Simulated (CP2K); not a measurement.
# C2H6CuNSi (Cu(CNMe)(SiH3)): GFN2-xTB, part 2 of 2

CP2K 2026.2. The steps go on from the part before.

## Step 3: The distorted shape at the same level

Contents of job.inp:

```
&GLOBAL
 PROJECT job
 RUN_TYPE ENERGY_FORCE
 PRINT_LEVEL MEDIUM
&END GLOBAL
&FORCE_EVAL
 METHOD QUICKSTEP
 &DFT
  CHARGE 0
  MULTIPLICITY 1
  ! Quickstep
  &QS
   METHOD XTB
   EPS_DEFAULT 1.0E-10
   &XTB
    GFN_TYPE TBLITE
    &TBLITE
     METHOD GFN2
    &END TBLITE
    CHECK_ATOMIC_CHARGES F
   &END XTB
  &END QS
  ! no periodic images
  &POISSON
   PERIODIC NONE
   POISSON_SOLVER ANALYTIC
  &END POISSON
  &SCF
   SCF_GUESS ATOMIC
   EPS_SCF 1.0E-06
   MAX_SCF 150
   ADDED_MOS 2
   &DIAGONALIZATION
    ALGORITHM STANDARD
   &END DIAGONALIZATION
   &MIXING
    METHOD DIRECT_P_MIXING
    ALPHA 0.4
   &END MIXING
   &SMEAR ON
    METHOD FERMI_DIRAC
    ELECTRONIC_TEMPERATURE [K] 300
   &END SMEAR
  &END SCF
  ! extra output
  &PRINT
   &MOMENTS
    PERIODIC F
    REFERENCE COM
    MAX_MOMENT 1
   &END MOMENTS
   &MO ON
    ENERGIES T
    OCCUPATION_NUMBERS T
    NDIGITS 6
    &EACH
     QS_SCF 0
    &END EACH
    ADD_LAST NUMERIC
   &END MO
   &HIRSHFELD OFF
   &END HIRSHFELD
  &END PRINT
 &END DFT
 &SUBSYS
  &CELL
   ABC [angstrom] 14.3 14.2 19.8
   PERIODIC NONE
  &END CELL
  &COORD
   Cu     7.114942     7.223291     9.042226
   C      7.022802     7.361550    10.760306
   N      7.118051     7.132406    12.115318
   C      7.141520     7.182514    13.553592
   H      7.330590     8.224188    13.803740
   H      7.832650     6.423949    13.704886
   H      6.018244     6.980973    13.762760
   Si     7.031621     7.179072     6.814696
   H      8.281756     7.591929     6.002811
   H      6.165648     8.102225     5.996260
   H      6.709342     5.975812     5.996800
  &END COORD
 &END SUBSYS
 ! extra output
 &PRINT
  &FORCES ON
  &END FORCES
 &END PRINT
&END FORCE_EVAL
```

Run with:

```sh
OMP_NUM_THREADS=1 cp2k.psmp -i job.inp -o job.out
```

Standard output:

```text
CP2K| version string:                                       CP2K version 2026.2
 CP2K| Input file name                                                   job.inp

 GLOBAL| Basis set file name                                           BASIS_SET
 GLOBAL| Potential file name                                           POTENTIAL
 GLOBAL| Coordinate file name                                      __STD_INPUT__
 GLOBAL| Method name                                                        CP2K
 GLOBAL| Project name                                                        job
 GLOBAL| Run type                                                   ENERGY_FORCE
 GLOBAL| FFT library                                                       FFTW3
 GLOBAL| Diagonalization library                                       ScaLAPACK
 GLOBAL| Global print level                                               MEDIUM
 GLOBAL| Total number of message passing processes                             1
 GLOBAL| Number of threads for this process                                    1
 GLOBAL| CPU model name                                                  UNKNOWN

 CELL| Volume [angstrom^3]:                                          4020.588000
 CELL| Vector a [angstrom]:      14.300     0.000     0.000   |a| =    14.300000
 CELL| Vector b [angstrom]:       0.000    14.200     0.000   |b| =    14.200000
 CELL| Vector c [angstrom]:       0.000     0.000    19.800   |c| =    19.800000
 CELL| Angle (b,c), alpha [degree]:                                    90.000000
 CELL| Angle (a,c), beta  [degree]:                                    90.000000
 CELL| Angle (a,b), gamma [degree]:                                    90.000000
 CELL| Numerically orthorhombic:                                             YES
 CELL| Periodicity                                                          NONE

 GENERATE|  Preliminary Number of Bonds generated:                             0
 GENERATE|  Achieved consistency in connectivity generation.

                  #####   #####        #     #   #     #       #
                 #     # #     #      #    ##### #     #   # #####  ####
                 #     # #           #       #   ###   #       #   #    #
                 #     #  #####     #        #   #  #  #   #   #   ######
                 #   # #       #   #         #   #   # #   #   #   #
                 #    #  #     #  #          #   #  #  # # #   #    #   #
                  #### #  #####  #           #   ###   ##  #   #     ###

                                   GFN2-xTB
                                 Version 0.0

 xTB| Parameter file                                             xTB1_parameters
 xTB| Basis expansion STO-NG                                                   6
 xTB| Basis expansion STO-NG for Hydrogen                                      4
 xTB| Repulsive pair potential accuracy                               0.1000E-09
 xTB| Repulsive enhancement factor                                      0.000000
 xTB| Halogen interaction potential                                            T
 xTB| Halogen interaction potential cutoff radius                         20.000
 xTB| Nonbonded interactions                                                   F
 xTB| vdW potential type:                                              DFTD3(BJ)
 xTB| D3 Dispersion: Parameter                                         dftd3.dat
 xTB| Huckel constants ks kp kd                        1.850     2.250     2.000
 xTB| Huckel constants ksp k2sh                                  2.080     2.850
 xTB| Mataga-Nishimoto exponent                                            2.000
 xTB| Repulsion potential exponent                                         1.500
 xTB| Coordination number scaling kcn(s) kcn(p) kc     0.006    -0.003    -0.005
 xTB| Electronegativity scaling                                           -0.007
 xTB| Halogen potential scaling kxr kx2                          1.300     0.440
 xTB| SCC mixer:                                                       AUTO
 xTB| tblite accuracy:                                                 1.000E+00
 xTB| tblite SCC mixer damping:                                            0.400
 xTB| tblite SCC mixer iterations:                                           250
 xTB| tblite SCC mixer memory:                                               250
 xTB| tblite SCC mixer solver:                                         GVD
 xTB| tblite SCC mixer omega0:                                         1.000E-02
 xTB| tblite SCC mixer min weight:                                     1.000E+00
 xTB| tblite SCC mixer max weight:                                     1.000E+05
 xTB| tblite SCC mixer weight factor:                                  1.000E-02

 ATOMIC KIND INFORMATION

  1. Atomic kind: Cu                                    Number of atoms:       1

     Orbital Basis Set                                                 Cu_STO-4G

       Number of orbital shell sets:                                           3
       Number of orbital shells:                                               3
       Number of primitive Cartesian functions:                               11
       Number of Cartesian basis functions:                                   10
       Number of spherical basis functions:                                    9
       Norm type:                                                              3

     AE Potential information for                                         Copper
       Gaussian exponent of the core charge distribution:               1.461027
       Electronic configuration (s p d ...):                       1   0  10   0

[... 122 lines left out ...]
 Number of electrons:                                                         34
 Number of occupied orbitals:                                                 18
 Number of molecular orbitals:                                                36

 Number of orbital functions:                                                 36
 Number of independent orbital functions:                                     36

 SCF WAVEFUNCTION OPTIMIZATION

  Step     Update method      Time    Convergence         Total energy    Change
  ------------------------------------------------------------------------------
     1 TBLite/Diag 0.40E+00    0.0     1.07261356       -14.7339959647 -1.47E+01
     2 TBLite/Diag 0.40E+00    0.0     1.53276052       -14.5497500305  1.84E-01
     3 TBLite/Diag 0.40E+00    0.0     0.53509160       -15.6256216024 -1.08E+00
     4 TBLite/Diag 0.40E+00    0.0     0.28025495       -15.7066589126 -8.10E-02
     5 TBLite/Diag 0.40E+00    0.0     0.19605976       -15.7423543567 -3.57E-02
     6 TBLite/Diag 0.40E+00    0.0     0.27936466       -15.7184055994  2.39E-02
     7 TBLite/Diag 0.40E+00    0.0     0.16566152       -15.7516912790 -3.33E-02
     8 TBLite/Diag 0.40E+00    0.0     0.05855039       -15.7502394781  1.45E-03
     9 TBLite/Diag 0.40E+00    0.0     0.02758353       -15.7527249652 -2.49E-03
    10 TBLite/Diag 0.40E+00    0.0     0.02167824       -15.7531008747 -3.76E-04
    11 TBLite/Diag 0.40E+00    0.0     0.00445520       -15.7531327568 -3.19E-05
    12 TBLite/Diag 0.40E+00    0.0     0.00138622       -15.7531406055 -7.85E-06
    13 TBLite/Diag 0.40E+00    0.0     0.00229054       -15.7531337731  6.83E-06
    14 TBLite/Diag 0.40E+00    0.0     0.00115311       -15.7531372974 -3.52E-06
    15 TBLite/Diag 0.40E+00    0.0     0.00012767       -15.7531384524 -1.15E-06
    16 TBLite/Diag 0.40E+00    0.0     0.00008115       -15.7531388287 -3.76E-07
    17 TBLite/Diag 0.40E+00    0.0     0.00005248       -15.7531385895  2.39E-07
    18 TBLite/Diag 0.40E+00    0.0     0.00002482       -15.7531385749  1.46E-08
    19 TBLite/Diag 0.40E+00    0.0     0.00000937       -15.7531385932 -1.83E-08
    20 TBLite/Diag 0.40E+00    0.0     0.00000038       -15.7531385946 -1.36E-09

  *** SCF run converged in    20 steps ***

  Core Hamiltonian energy:                                    -15.87659919555545
  Repulsive potential energy:                                   0.12771749248368
  Electrostatic energy:                                         0.00167900775708
  Self-consistent dispersion energy:                           -0.00590691048972
  Non-self consistent dispersion energy:                       -0.00002898847991
  Correction for halogen bonding:                               0.00000000000000
  Electronic entropic energy:                                  -0.00000000027632
  Fermi energy:                                                -0.32482591821526

  Total energy:                                               -15.75313859456064
  Total energy (extrapolated to T->0):                        -15.75313859442248

 MULLIKEN POPULATION ANALYSIS

  # Atom   Element   Kind        Atomic population                    Net charge
       1     Cu         1                10.931779                      0.068221
       2     C          2                 3.998603                      0.001397
       4     C          2                 4.030734                     -0.030734
[... 7 lines of this table left out ...]
       8     Si         5                 3.723340                      0.276660
 # Total charge                          34.000000                     -0.000000

 TB_DIPOLE| Dipole type                                             non-periodic
 TB_DIPOLE| Ref. Point [Bohr]      13.39741451      13.63075453      17.92779353
 TB_DIPOLE| Moment [a.u.]          -0.01082183      -0.06475534       3.00172337
 TB_DIPOLE| Moment [Debye]         -0.02750636      -0.16459165       7.62961906
 TB_DIPOLE| Derivative [a.u.]       0.00000000       0.00000000       0.00000000

 MO| EIGENVALUES AND OCCUPATION NUMBERS
 MO|
 MO|  Index      Eigenvalue [a.u.]        Eigenvalue [eV]             Occupation
 MO|      1              -0.683350             -18.594906               2.000000
 MO|      2              -0.669418             -18.215777               2.000000
 MO|      3              -0.638709             -17.380159               2.000000
[... 32 lines of this table left out ...]
 MO|     36               0.982653              26.739360               0.000000
 MO| Sum:                                                              34.000000
 MO| E(Fermi):           -0.324826 a.u.         -8.838963 eV

 ENERGY| Total FORCE_EVAL ( QS ) energy [hartree]            -15.753138594560639

 FORCES| Atomic forces [hartree/bohr]
 FORCES|   Atom     x               y               z               |f|
 FORCES|      1 -1.10170707E-04 -1.23400711E-03 -2.11920764E-03   2.45478149E-03
 FORCES|      2  1.48392626E-02 -3.39972256E-02  2.40843224E-01   2.43683142E-01
 FORCES|      3 -1.19383414E-02  3.93167401E-02 -2.09780659E-01   2.13766824E-01
[... 8 lines of this table left out ...]
 FORCES| Sum    -8.41882987E-17 -3.33934269E-17  2.38524478E-17
 FORCES| Total atomic force                                       9.36575137E-17

 MEMORY| Estimated peak process memory [MiB]                                 140

 -------------------------------------------------------------------------------
 ----                             MULTIGRID INFO                            ----
 -------------------------------------------------------------------------------
 total grid count     :          1722              cutoff [a.u.]            1.00

 -------------------------------------------------------------------------------
 -                                                                             -
 -                                T I M I N G                                  -
 -                                                                             -
 -------------------------------------------------------------------------------
 SUBROUTINE                       CALLS  ASD         SELF TIME        TOTAL TIME
                                MAXIMUM       AVERAGE  MAXIMUM  AVERAGE  MAXIMUM
 CP2K                                 1  1.0    0.003    0.003    0.063    0.063
 qs_forces                            1  2.0    0.000    0.000    0.054    0.054
 qs_energies                          1  3.0    0.000    0.000    0.051    0.051
 scf_env_do_scf                       1  4.0    0.000    0.000    0.046    0.046
 scf_env_do_scf_inner_loop           20  5.0    0.005    0.005    0.046    0.046
 qs_scf_new_mos                      20  6.0    0.000    0.000    0.030    0.030
 cp_dbcsr_plus_fm_fm_t               22  7.9    0.000    0.000    0.017    0.017
 calculate_dm_sparse                 21  7.0    0.000    0.000    0.016    0.016
 dbcsr_multiply_generic              22  8.9    0.001    0.001    0.012    0.012
 rebuild_ks_matrix                   21  6.9    0.000    0.000    0.008    0.008
 build_tblite_ks_matrix              21  7.9    0.008    0.008    0.008    0.008
 qs_ks_update_qs_env                 20  6.0    0.000    0.000    0.007    0.007
 copy_dbcsr_to_fm                    41  7.4    0.000    0.000    0.006    0.006
 eigensolver                         21  7.0    0.001    0.001    0.006    0.006
 make_m2s                            44  9.9    0.000    0.000    0.006    0.006
 -------------------------------------------------------------------------------

 -------------------------------------------------------------------------------
```

Run time: 0.3 s. Hardware: 1 thread of Arm Neoverse V1, shared host.

## Step 4: Summary of results

The summary covers parts 1 to 2.

At GFN2-xTB:

```
                                                  quantity         value
                                 first shape: total energy  -15.83069 Eh
    first shape: dipole moment (from atomic charges alone)        9.31 D
                                  first shape: HOMO energy      -8.90 eV
                                  first shape: LUMO energy      -7.28 eV
                                first shape: HOMO–LUMO gap       1.62 eV
                     first shape: largest force on an atom    0.217 eV/Å
                             distorted shape: total energy  -15.75314 Eh
distorted shape: dipole moment (from atomic charges alone)        7.63 D
                              distorted shape: HOMO energy      -9.34 eV
                              distorted shape: LUMO energy      -8.33 eV
                            distorted shape: HOMO–LUMO gap       1.01 eV
                 distorted shape: largest force on an atom   12.531 eV/Å
                    energy change with the atoms displaced      2.110 eV
```

**Reading.** With the atoms displaced the energy rises by 2.11 eV (204 kJ/mol). The first shape isn't relaxed at this level, so the change isn't measured from a minimum. The dipole (first shape) comes from point charges on the atoms alone, without atomic dipoles, so it is partial. The dipole (distorted shape) comes from point charges on the atoms alone, without atomic dipoles, so it is partial.
